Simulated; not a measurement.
# NbCN3: a trial structure relaxed

Where does this trial cell of NbCN3 go when cell and atoms are let free?

Computed with an electronic-structure code (DFT PBE, scalar-relativistic, plane waves, PAW, unless a step's input says otherwise).

1 further run of the same task is left out (set aside as unsound or not needed).

### 1 The structure to begin with

The structure is cubic, space group Pm-3m (No. 221). The conventional cell has a = 3.799 Å, b = 3.799 Å, c = 3.799 Å, α = 90.00°, β = 90.00°, γ = 90.00°. Nb (site symmetry m-3m) has 12 N at 2.69 Å as nearest neighbours. Around C (site symmetry m-3m) lie 6 N at 1.90 Å. N (site symmetry 4/mmm) has 2 C at 1.90 Å and 4 Nb at 2.69 Å and 8 N at 2.69 Å as nearest neighbours.

Structure file:

```xyz
5
Lattice="3.7988 0.0000 0.0000 0.0000 3.7988 0.0000 0.0000 0.0000 3.7988" Properties=species:S:1:pos:R:3 pbc="T T T"
Nb    1.8994    1.8994    1.8994
C     0.0000    0.0000    0.0000
N     1.8994    0.0000    0.0000
N     0.0000    1.8994    0.0000
N     0.0000    0.0000    1.8994
```

A structure generator made this guess: species swapped into a database cell of Na3ClO (Pm-3m, No. 221), with N on the Na sites, Nb on the Cl sites and C on the O sites. Its size is a rough estimate.

### 2 The guess as it stands, on a coarse mesh

Input file input.yaml:

```yaml
crystal:
  lattice:
    - [3.7988029, 0.0, 0.0]
    - [0.0, 3.7988029, 0.0]
    - [0.0, 0.0, 3.7988029]
  atoms:
    - { symbol: Nb, position: [0.5, 0.5, 0.5] }
    - { symbol: C, position: [0.0, 0.0, 0.0] }
    - { symbol: "N", position: [0.5, 0.0, 0.0] }
    - { symbol: "N", position: [0.0, 0.5, 0.0] }
    - { symbol: "N", position: [0.0, 0.0, 0.5] }
basis:
  ecutwfc: 420
kpoints:
  mp_grid: { grid: [4, 4, 4] }
hamiltonian:
  xc: pbe
scf:
  occupations: { method: gaussian, width: 0.1 }
  lower_state_search: "off"
output:
  forces: true
  stress: true
  eigenvalues: true
```

Run with:

```console
$ dft run input.yaml --threads 1 --pin off --max-ram 2560MiB --backend cpu --events-out ev --progress --plain --runs-dir out
```

The log of the run (excerpt; [...] marks lines left out):

```text
Warning: RAYON_NUM_THREADS=1 ignored (pool sized by the plan → 1); use --threads N
[...]
Pseudopotentials: kind: paw
Pseudopotential: Nb, paw, valence charge 13, recommended cutoff 420 eV (normal), Nb.paw
Pseudopotential: C, paw, valence charge 4, recommended cutoff 420 eV (normal), C.paw
Pseudopotential: N, paw, valence charge 5, recommended cutoff 420 eV (normal), N.paw
Functional definition: PBE
[...]
Crystal: 5 atoms, lattice volume = 54.820 Å³
Basis set: ecut = 420 eV, 1045 PW (Γ), exchange–correlation on 54×54×54 points (8 copies of the dense FFT grid, shifted against one another)
Bands: 21, of which v1, the nominal top of the filled ones, is band 16 counted from 1 (15 counted from 0)
Symmetry: 48 space group operations
Space group: Pm-3m (ITA 221), of the structure as read, at distance tolerance 3.8e-5 Å
k-points: 10 of 64
[...]
SCF iter   1: F=—  HF=-5944.864340 eV  |F-HF|=—  |Δ(HF+E_count)|=         —  Δρ=1.85e-2  dr2=2.14e-1  ethr=1.77e-3  ⟨swp⟩=4.7  Hψ=887  notcnv=0
[...]
SCF iter   6: F=-5944.831165 eV  HF=-5944.831165 eV  |F-HF|=4.74e-8  |Δ(HF+E_count)|=   4.82e-7  Δρ=1.35e-5  dr2=8.92e-8  ethr=3.13e-10  ⟨swp⟩=4.8  Hψ=882  notcnv=0
the search or the solves at the SCF's close seem to have found levels that the self-consistency loop had missed (the run counts 2). By its estimate they hold under 1e-12 electrons; where the run keeps them, the occupations were computed again with them
[...]
SCF converged after 6 iterations
Free energy (F): -5944.831165 eV
[...]
E sigma→0 (E₀):  -5944.825289 eV
Entropy (-TS):   -0.011752 eV (-2.350 meV/atom)
Fermi energy:    10.114617 eV
[...]
--- Forces (eV/Å), atoms counted from 1 ---
  atom   1  Nb     0.00000000    -0.00000000    -0.00000000
  atom   2  C     -0.00000000     0.00000000     0.00000000
  atom   3  N      0.00000000    -0.00000000    -0.00000000
  atom   4  N      0.00000000    -0.00000000    -0.00000000
  atom   5  N      0.00000000     0.00000000     0.00000000
[...]
--- Stress (GPa, compression-positive) ---
      -44.557358      -0.000000       0.000000
        0.000000     -44.557358       0.000000
        0.000000      -0.000000     -44.557358
  P = ⅓ Tr σ = -44.5574 GPa (-445.574 kbar)
--- Band table (eV; the first three rows and the last of 10) ---
  k-point 0: bands = ["-46.6457", "-22.4868", "-22.4868", "-22.4868", "-6.8796", "-1.9249", "-1.9249", "3.7174", "3.7174", "3.7174", "5.7452", "9.4722", "9.4722", "9.4722", "9.7525", "9.7525", "9.8583", "9.8583", "9.8583", "10.4312", "10.4312"]
[...]
```

Wall time 1.1 s (1 thread of Arm Neoverse V2, shared host); peak memory 0.28 GiB.

The probe gives pressure -44.6 GPa, largest force 0.00 eV/Å, gap on this mesh none (metal). A guess like this is first relaxed loosely on the coarse mesh.

### 3 Coarse relaxation

input.yaml, as its differences from that of step 2:

```diff
@@ -24 +24,6 @@
   eigenvalues: true
+relax:
+  adjacent_minimum: "off"
+  f_tol: 0.04
+  max_steps: 70
+  cell: { stress_tol: 0.4 }
```

Run with:

```console
$ dft run input.yaml --threads 1 --pin off --max-ram 2560MiB --backend cpu --events-out ev --progress --plain --runs-dir out
```

The log of the run:

```text
Warning: RAYON_NUM_THREADS=1 ignored (pool sized by the plan → 1); use --threads N
Engine: dft, aarch64-unknown-linux-gnu
[... 5 set-up lines as earlier in the session ...]
  parameter kappa = 0.804
  parameter beta = 0.06672455060314922
  exchange = pbe_x(kappa = kappa, mu = beta*pi^2/3)
  correlation = pbe_c(beta = beta)
Crystal: 5 atoms, lattice volume = 54.820 Å³
Basis set: ecut = 420 eV, 1045 PW (Γ), exchange–correlation on 54×54×54 points (8 copies of the dense FFT grid, shifted against one another)
Bands: 21, of which v1, the nominal top of the filled ones, is band 16 counted from 1 (15 counted from 0)
[... 2 set-up lines as earlier in the session ...]
k-points: 10 of 64
Non-local potential: Nb, projectors of the file, l = 0: 3, l = 1: 2, l = 2: 2, l = 3: 1
Non-local potential: C, projectors of the file, l = 0: 2, l = 1: 2, l = 2: 1
Non-local potential: N, projectors of the file, l = 0: 2, l = 1: 2, l = 2: 1
PAW form: soft (Blöchl's): semilocal exchange-correlation on the pseudo side does not see the compensation charge
PAW one-centre angular grid: Nb, 590 points (default); XC on 64 Gauss nodes
PAW one-centre angular grid: C, 110 points (default); XC on 64 Gauss nodes
PAW one-centre angular grid: N, 110 points (default); XC on 64 Gauss nodes
Initial density: superposition of atomic densities (neutral atoms: chi_scale 0, normalization atom), corrected by the library's trained network
Initial wavefunctions: pseudopotential atomic-orbital guess
Functional: x = pbe(κ = 0.804, μ = 0.2195149727645171), c = pbe(β = 0.06672455060314922)
SCF iter   1: F=—  HF=-5944.864340 eV  |F-HF|=—  |Δ(HF+E_count)|=         —  Δρ=1.85e-2  dr2=2.14e-1  ethr=1.77e-3  ⟨swp⟩=4.7  Hψ=887  notcnv=0
preconditioner: auto → Resta (q_TF=auto, 2.494 Å⁻¹)  ε∞=11.5  [insulator: Δε(μ)=0.140 eV  Ē_g=7.598 eV  σ=0.100 eV  W_gap=0.68  n_scr=18 (ndim 8)  ℏωp=24.6 eV  f_vac=0.000  D(μ)=2.39/eV (n_scr^D=18)  ε∞_Penn≈11.5]
SCF iter   2: F=—  HF=-5944.835285 eV  |F-HF|=—  |Δ(HF+E_count)|=   2.91e-2  Δρ=7.14e-3  dr2=3.44e-2  ethr=6.69e-4  ⟨swp⟩=2.0  Hψ=329  notcnv=0  defer=2
SCF iter   3: F=—  HF=-5944.830911 eV  |F-HF|=—  |Δ(HF+E_count)|=   4.37e-3  Δρ=1.16e-3  dr2=4.26e-4  ethr=1.08e-4  ⟨swp⟩=1.9  Hψ=219  notcnv=0  defer=2
SCF iter   4: F=—  HF=-5944.831028 eV  |F-HF|=—  |Δ(HF+E_count)|=   1.17e-4  Δρ=4.08e-4  dr2=5.88e-5  ethr=1.33e-6  ⟨swp⟩=2.4  Hψ=319  notcnv=0  defer=2
SCF iter   5: F=—  HF=-5944.831165 eV  |F-HF|=—  |Δ(HF+E_count)|=   1.37e-4  Δρ=6.30e-5  dr2=1.85e-6  ethr=1.84e-7  ⟨swp⟩=2.2  Hψ=369  notcnv=0  defer=4
SCF iter   6: F=-5944.831165 eV  HF=-5944.831165 eV  |F-HF|=4.74e-8  |Δ(HF+E_count)|=   4.82e-7  Δρ=1.35e-5  dr2=8.92e-8  ethr=3.13e-10  ⟨swp⟩=4.8  Hψ=882  notcnv=0
the search or the solves at the SCF's close seem to have found levels that the self-consistency loop had missed (the run counts 2). By its estimate they hold under 1e-12 electrons; where the run keeps them, the occupations were computed again with them
SCF 1 converged in 6 iterations: F = -5944.831165 eV  dr2 = 8.92e-8
relax step   1: F+E_penalty+E_count = -5944.83116530 eV  Δ(F+E_penalty+E_count) = +0.000e0 eV  max|allowed force component| = 4.036e-29 eV/Å  Δτ_max = 0.0000 Å  P = -44.557 GPa  Ω = 54.820 Å³  (6 SCF iters, dr2 threshold 1.00e-7 eV, accepted)
Crystal: 5 atoms, lattice volume = 47.187 Å³
Basis set: ecut = 420 eV, 925 PW (Γ), exchange–correlation on 54×54×54 points (8 copies of the dense FFT grid, shifted against one another)
Initial density: handed on by an earlier stage of this run
Initial wavefunctions: those handed on with the density
iter 1 solved again at ethr=2.76e-3 eV; its pass at ethr=3.10e-3 eV (dr2=8.85e-1 eV) is discarded
SCF iter   1: F=—  HF=-5946.860671 eV  |F-HF|=—  |Δ(HF+E_count)|=         —  Δρ=3.86e-2  dr2=8.87e-1  ethr=2.76e-3  ⟨swp⟩=1.0  Hψ=1347  notcnv=0
preconditioner: auto → Kerker (q_TF=auto, 2.557 Å⁻¹)  [metal: Δε(μ)=0.071 eV  Ē_g=8.581 eV  σ=0.100 eV  W_gap=0.38  n_scr=18 (ndim 8)  ℏωp=26.5 eV  f_vac=0.000  D(μ)=5.55/eV (n_scr^D=80)]
SCF iter   2: F=—  HF=-5946.785187 eV  |F-HF|=—  |Δ(HF+E_count)|=   7.55e-2  Δρ=1.73e-2  dr2=2.09e-1  ethr=2.76e-3  ⟨swp⟩=1.0  Hψ=210  notcnv=0
SCF iter   3: F=—  HF=-5946.761722 eV  |F-HF|=—  |Δ(HF+E_count)|=   2.35e-2  Δρ=5.57e-3  dr2=1.68e-2  ethr=6.53e-4  ⟨swp⟩=1.7  Hψ=246  notcnv=0
SCF iter   4: F=—  HF=-5946.759989 eV  |F-HF|=—  |Δ(HF+E_count)|=   1.73e-3  Δρ=1.51e-3  dr2=7.99e-4  ethr=5.26e-5  ⟨swp⟩=1.7  Hψ=245  notcnv=0
SCF iter   5: F=—  HF=-5946.759924 eV  |F-HF|=—  |Δ(HF+E_count)|=   6.47e-5  Δρ=1.06e-4  dr2=4.82e-6  ethr=2.50e-6  ⟨swp⟩=2.6  Hψ=312  notcnv=0
SCF iter   6: F=—  HF=-5946.759950 eV  |F-HF|=—  |Δ(HF+E_count)|=   2.62e-5  Δρ=2.30e-5  dr2=1.79e-7  ethr=1.56e-9  ⟨swp⟩=6.0  Hψ=979  notcnv=0
SCF iter   7: F=-5946.759950 eV  HF=-5946.759950 eV  |F-HF|=2.18e-9  |Δ(HF+E_count)|=   1.25e-8  Δρ=4.55e-6  dr2=9.00e-9  ethr=5.60e-10  ⟨swp⟩=2.0  Hψ=657  notcnv=0
SCF 2 converged in 7 iterations: F = -5946.759950 eV  dr2 = 9.00e-9
relax step   2: F+E_penalty+E_count = -5946.75995028 eV  Δ(F+E_penalty+E_count) = -1.929e0 eV  max|allowed force component| = 3.354e-30 eV/Å  Δτ_max = 0.0000 Å  P = -33.098 GPa  Ω = 47.187 Å³  energy of the carried Pulay correction = +2.793e-2 eV  (7 SCF iters, dr2 threshold 5.00e-7 eV, accepted)
Crystal: 5 atoms, lattice volume = 40.298 Å³
Basis set: ecut = 420 eV, 751 PW (Γ), exchange–correlation on 54×54×54 points (8 copies of the dense FFT grid, shifted against one another)
SCF iter   1: F=—  HF=-5947.968997 eV  |F-HF|=—  |Δ(HF+E_count)|=         —  Δρ=6.34e-2  dr2=1.71e0  ethr=3.10e-3  ⟨swp⟩=9.3  Hψ=1076  notcnv=0
preconditioner: auto → Resta (q_TF=auto, 2.625 Å⁻¹)  ε∞=9.6  [insulator: Δε(μ)=0.192 eV  Ē_g=9.781 eV  σ=0.100 eV  W_gap=0.81  n_scr=18 (ndim 8)  ℏωp=28.7 eV  f_vac=0.000  D(μ)=1.34/eV (n_scr^D=6)  ε∞_Penn≈9.6]
SCF iter   2: F=—  HF=-5947.734131 eV  |F-HF|=—  |Δ(HF+E_count)|=   2.35e-1  Δρ=1.67e-2  dr2=1.16e-1  ethr=3.10e-3  ⟨swp⟩=1.9  Hψ=338  notcnv=0  defer=5
preconditioner: auto → Kerker (q_TF=auto, 2.625 Å⁻¹)  [metal: Δε(μ)=0.063 eV  Ē_g=9.667 eV  σ=0.100 eV  W_gap=0.33  n_scr=18 (ndim 8)  ℏωp=28.7 eV  f_vac=0.000  D(μ)=6.32/eV (n_scr^D=92)]
SCF iter   3: F=—  HF=-5947.721989 eV  |F-HF|=—  |Δ(HF+E_count)|=   1.21e-2  Δρ=7.62e-3  dr2=2.73e-2  ethr=3.62e-4  ⟨swp⟩=1.2  Hψ=205  notcnv=0  defer=5
SCF iter   4: F=—  HF=-5947.718910 eV  |F-HF|=—  |Δ(HF+E_count)|=   3.08e-3  Δρ=1.38e-3  dr2=4.10e-4  ethr=8.54e-5  ⟨swp⟩=1.9  Hψ=224  notcnv=0  defer=5
SCF iter   5: F=—  HF=-5947.718942 eV  |F-HF|=—  |Δ(HF+E_count)|=   3.17e-5  Δρ=4.35e-4  dr2=7.69e-5  ethr=1.28e-6  ⟨swp⟩=2.7  Hψ=367  notcnv=0  defer=5
SCF iter   6: F=—  HF=-5947.718936 eV  |F-HF|=—  |Δ(HF+E_count)|=   6.00e-6  Δρ=1.71e-4  dr2=1.25e-5  ethr=2.40e-7  ⟨swp⟩=2.0  Hψ=272  notcnv=0  defer=5
SCF iter   7: F=—  HF=-5947.718935 eV  |F-HF|=—  |Δ(HF+E_count)|=   1.54e-6  Δρ=3.73e-5  dr2=5.73e-7  ethr=3.90e-8  ⟨swp⟩=1.2  Hψ=206  notcnv=0  defer=5
SCF iter   8: F=-5947.718934 eV  HF=-5947.718935 eV  |F-HF|=2.83e-8  |Δ(HF+E_count)|=   1.12e-7  Δρ=1.01e-5  dr2=3.68e-8  ethr=1.56e-9  ⟨swp⟩=5.9  Hψ=659  notcnv=0
SCF 3 converged in 8 iterations: F = -5947.718934 eV  dr2 = 3.68e-8
relax step   3: F+E_penalty+E_count = -5947.71893449 eV  Δ(F+E_penalty+E_count) = -9.590e-1 eV  max|allowed force component| = 2.011e-29 eV/Å  Δτ_max = 0.0000 Å  P = -6.336 GPa  Ω = 40.298 Å³  energy of the carried Pulay correction = +5.701e-2 eV  (8 SCF iters, dr2 threshold 5.00e-7 eV, accepted)
[... 11 lines left out ...]
relax step   4: F+E_penalty+E_count = -5947.74337496 eV  Δ(F+E_penalty+E_count) = -2.444e-2 eV  max|allowed force component| = 5.225e-29 eV/Å  Δτ_max = 0.0000 Å  P = +2.236 GPa  Ω = 38.954 Å³  energy of the carried Pulay correction = +6.318e-2 eV  (7 SCF iters, dr2 threshold 5.00e-7 eV, accepted)
[... 11 lines left out ...]
relax step   5: F+E_penalty+E_count = -5947.74413141 eV  Δ(F+E_penalty+E_count) = -7.564e-4 eV  max|allowed force component| = 3.714e-30 eV/Å  Δτ_max = 0.0000 Å  P = +0.006 GPa  Ω = 39.281 Å³  energy of the carried Pulay correction = +6.166e-2 eV  (6 SCF iters, dr2 threshold 5.00e-7 eV, accepted)
[... 12 lines left out ...]
relax step   6: F+E_penalty+E_count = -5947.72724934 eV  Δ(F+E_penalty+E_count) = +1.688e-2 eV  max|allowed force component| = 8.566e-30 eV/Å  Δτ_max = 0.0000 Å  P = -0.777 GPa  Ω = 39.281 Å³  stress off target by 7.77e-1 GPa  SCF on the basis re-selected at this cell (its energy is not comparable with the rows above)  (6 SCF iters)
[... 12 lines left out ...]
relax step   7: F+E_penalty+E_count = -5947.72809464 eV  Δ(F+E_penalty+E_count) = -8.453e-4 eV  max|allowed force component| = 6.390e-30 eV/Å  Δτ_max = 0.0000 Å  P = +0.012 GPa  Ω = 39.166 Å³  energy of the carried Pulay correction = +5.703e-4 eV  (6 SCF iters, dr2 threshold 5.00e-7 eV, accepted)
iter 1 solved again at ethr=4.80e-8 eV; its pass at ethr=3.10e-3 eV (dr2=1.54e-5 eV) is discarded
SCF iter   1: F=—  HF=-5947.727506 eV  |F-HF|=—  |Δ(HF+E_count)|=         —  Δρ=2.26e-5  dr2=4.61e-8  ethr=4.80e-8  ⟨swp⟩=2.9  Hψ=1460  notcnv=0
preconditioner: auto → Kerker (q_TF=auto, 2.638 Å⁻¹)  [metal: Δε(μ)=0.048 eV  Ē_g=9.816 eV  σ=0.100 eV  W_gap=0.26  n_scr=18 (ndim 8)  ℏωp=29.1 eV  f_vac=0.000  D(μ)=6.59/eV (n_scr^D=92)]
SCF iter   2: F=—  HF=-5947.727542 eV  |F-HF|=—  |Δ(HF+E_count)|=   3.63e-5  Δρ=1.26e-5  dr2=1.35e-8  ethr=1.44e-10  ⟨swp⟩=2.0  Hψ=347  notcnv=0
iter 3 did not close the SCF: its close was put off for the readings that it lacked (scf_convergence_deferred on its scf_iter line)
SCF iter   3: F=-5947.727542 eV  HF=-5947.727542 eV  |F-HF|=2.43e-9  |Δ(HF+E_count)|=   1.26e-8  Δρ=4.72e-6  dr2=1.36e-9  ethr=4.23e-11  ⟨swp⟩=2.6  Hψ=326  notcnv=0
iter 4 did not close the SCF: its close was put off for the readings that it lacked (scf_convergence_deferred on its scf_iter line)
SCF iter   4: F=-5947.727542 eV  HF=-5947.727542 eV  |F-HF|=5.46e-12  |Δ(HF+E_count)|=   2.66e-9  Δρ=5.58e-7  dr2=5.02e-11  ethr=4.24e-12  ⟨swp⟩=2.1  Hψ=323  notcnv=0
iter 5 did not close the SCF: its close was put off for the readings that it lacked (scf_convergence_deferred on its scf_iter line)
SCF iter   5: F=-5947.727542 eV  HF=-5947.727542 eV  |F-HF|=1.82e-12  |Δ(HF+E_count)|=  2.64e-11  Δρ=1.18e-7  dr2=4.81e-12  ethr=1.00e-12  ⟨swp⟩=1.0  Hψ=210  notcnv=0
SCF iter   6: F=-5947.727542 eV  HF=-5947.727542 eV  |F-HF|=9.09e-13  |Δ(HF+E_count)|=  9.09e-13  Δρ=3.91e-8  dr2=6.58e-13  ethr=1.00e-12  ⟨swp⟩=1.9  Hψ=487  notcnv=0
SCF 8 converged in 6 iterations: F = -5947.727542 eV  dr2 = 6.58e-13
relax step   8: F+E_penalty+E_count = -5947.72754245 eV  Δ(F+E_penalty+E_count) = +5.522e-4 eV  max|allowed force component| = 3.576e-30 eV/Å  Δτ_max = 0.0000 Å  P = -0.007 GPa  Ω = 39.166 Å³  stress off target by 6.69e-3 GPa  SCF on the basis re-selected at this cell (its energy is not comparable with the rows above)  (6 SCF iters)
basis re-selected at this cell: Δ(F+E_penalty+E_count) = +5.522e-4 eV, ΔP = -0.019 GPa vs the last step (what re-selecting the basis moved, of the pressure what is left beyond the Pulay correction that the steps carried, after the strain that the cell walked since its last selection, with what the two solves' SCF thresholds leave and, on support functions, any second-order correction that the steps lacked; it is no measure of the basis error at this ecutwfc). This SCF's stress stands 6.69e-3 GPa from its target on what of the cell is left free (relax.cell.stress_tol is 4.00e-1 GPa) and its largest allowed force component is 3.58e-30 eV/Å (relax.f_tol is 4.00e-2 eV/Å): within both
SCF converged after 6 iterations
Free energy (F): -5947.727542 eV
Harris-Foulkes:  -5947.727542 eV  (|F-HF|=9.09e-13)
Internal energy: -5947.694616 eV  (E = F + TS)
E sigma→0 (E₀):  -5947.711079 eV
Entropy (-TS):   -0.032927 eV (-6.585 meV/atom)
Fermi energy:    16.245420 eV
--- Per-component energies (eV) ---
  E_band       = 35.871568
  E_kinetic    = 865.115251
  E_local      = -975.908106  (includes V_loc(G=0)·N_el)
  E_nonlocal   = 282.423947
  E_hartree    = 265.063979
  E_xc         = -402.492023
  E_vxc        = -500.198470  (∫ρ·V_xc dr)
  E_paw        = -3549.803272  (= ΣΔE_a)
  E_vpaw       = -165.689315  (= ΣTr[D̂ρ^β])
  E_aug_tail   = 0.000305  (compensation charges beyond the density's cutoff)
  E_ewald      = -2432.094697
  E_smearing   = -0.032927  (= −TS)
  E_closure    = 0.000000  (closes the sum)
  Σ components = -5947.727542   (vs F -5947.727542, Δ=0.00e0)
--- Forces (eV/Å), atoms counted from 1 ---
  atom   1  Nb     0.00000000     0.00000000     0.00000000
  atom   2  C      0.00000000    -0.00000000     0.00000000
  atom   3  N      0.00000000     0.00000000    -0.00000000
  atom   4  N      0.00000000     0.00000000    -0.00000000
  atom   5  N      0.00000000    -0.00000000     0.00000000
  max |Σ_I F_I| component: 8.41e-30 eV/Å
--- Stress (GPa, compression-positive) ---
       -0.006688      -0.000000       0.000000
       -0.000000      -0.006688       0.000000
        0.000000       0.000000      -0.006688
  P = ⅓ Tr σ = -0.0067 GPa (-0.067 kbar)
--- Band table (eV; the first three rows and the last of 10) ---
  k-point 0: bands = ["-40.1496", "-16.0473", "-16.0473", "-16.0473", "-4.3626", "3.4339", "3.4339", "6.9688", "6.9688", "6.9688", "12.9563", "14.9786", "14.9786", "14.9786", "15.9160", "15.9160", "15.9160", "15.9524", "15.9524", "16.6665", "16.6665"]
  k-point 1: bands = ["-40.1425", "-16.1758", "-16.0337", "-16.0337", "-3.7476", "1.5621", "3.6863", "7.0266", "7.0266", "8.4135", "12.3197", "13.6595", "13.6595", "14.1380", "14.9963", "14.9963", "15.3728", "16.7943", "16.9994", "18.9083", "19.2405"]
  k-point 2: bands = ["-40.1355", "-16.3004", "-16.0200", "-16.0200", "-2.7442", "-0.2195", "3.9808", "7.0674", "7.0674", "9.7939", "11.0024", "13.0835", "13.6241", "13.6241", "13.7193", "13.7193", "16.9292", "16.9722", "20.4818", "20.5308", "20.9810"]
  k-point 9: bands = ["-40.1086", "-16.2008", "-16.2008", "-16.2008", "0.3984", "0.3984", "0.3984", "0.8544", "10.3648", "10.3648", "10.3648", "16.3466", "16.3466", "17.5612", "17.5612", "17.5612", "17.7629", "17.7629", "17.7629", "18.1260", "18.1260"]
--- Relaxed structure (6 steps of the walk, 6 accepted, 2 SCFs on fresh bases) ---
  F+E_penalty+E_count = -5947.72754245 eV   max|allowed force component| = 3.576e-30 eV/Å   (the final SCF, on the basis selected at the relaxed cell)
  cell:  # Å, volume = 39.1661 Å³
    - [3.3960176074143167, 5.617295671129437e-34, 2.808647835564719e-33]
    - [1.5888922041194692e-33, 3.3960176074143167, -2.5679065925163143e-34]
    - [1.7814851985581935e-33, -2.5679065925163143e-34, 3.3960176074143167]
  atoms:
    - { symbol: Nb, position: [0.5, 0.5, 0.5] }
    - { symbol: C, position: [3.379889217950762e-36, 8.449723044760068e-37, 1.5843230709183367e-37] }
    - { symbol: N, position: [0.5, -1.3202692255332e-38, 4.224861522372507e-37] }
    - { symbol: N, position: [4.752969213377353e-37, 0.5, -3.6967538320659474e-37] }
    - { symbol: N, position: [-1.3730799947024495e-36, 1.0430126883320322e-36, 0.5] }
```

Run time: 7 s. Hardware: 1 thread of Arm Neoverse V2, shared host; peak memory 0.3 GiB.

Relaxation path:

| step | E - E(step 1) (eV/cell) | largest force component (eV/Å) | pressure (GPa) | volume (Å³) |
| --- | --- | --- | --- | --- |
| 1 | 0.0000 | 0.0000 | -44.56 | 54.82 |
| 2 | -1.9288 | 0.0000 | -33.10 | 47.19 |
| 3 | -2.8878 | 0.0000 | -6.34 | 40.30 |
| 4 | -2.9122 | 0.0000 | 2.24 | 38.95 |
| 5 | -2.9130 | 0.0000 | 0.01 | 39.28 |
| 6 | -2.8961 | 0.0000 | -0.78 | 39.28 |
| 7 | -2.8969 | 0.0000 | 0.01 | 39.17 |
| 8 | -2.8964 | 0.0000 | -0.01 | 39.17 |

Step 1 is the start. Steps 6, 8 each repeat the geometry before them on a plane-wave basis chosen anew, so the energy can jump there without any move.

|  | before | after | change |
| --- | --- | --- | --- |
| a (Å) | 3.799 | 3.396 | -10.6 % |
| b (Å) | 3.799 | 3.396 | -10.6 % |
| c (Å) | 3.799 | 3.396 | -10.6 % |
| volume (Å³/atom) | 10.96 | 7.83 | -28.6 % |
| shortest distance (Å) | 1.899 | 1.698 | -10.6 % |
| space group (0.01 Å) | Pm-3m | Pm-3m | same |

The run keeps the 48 symmetry operations of the start, so it could not have lowered the symmetry.

[end of part 1 of 2]
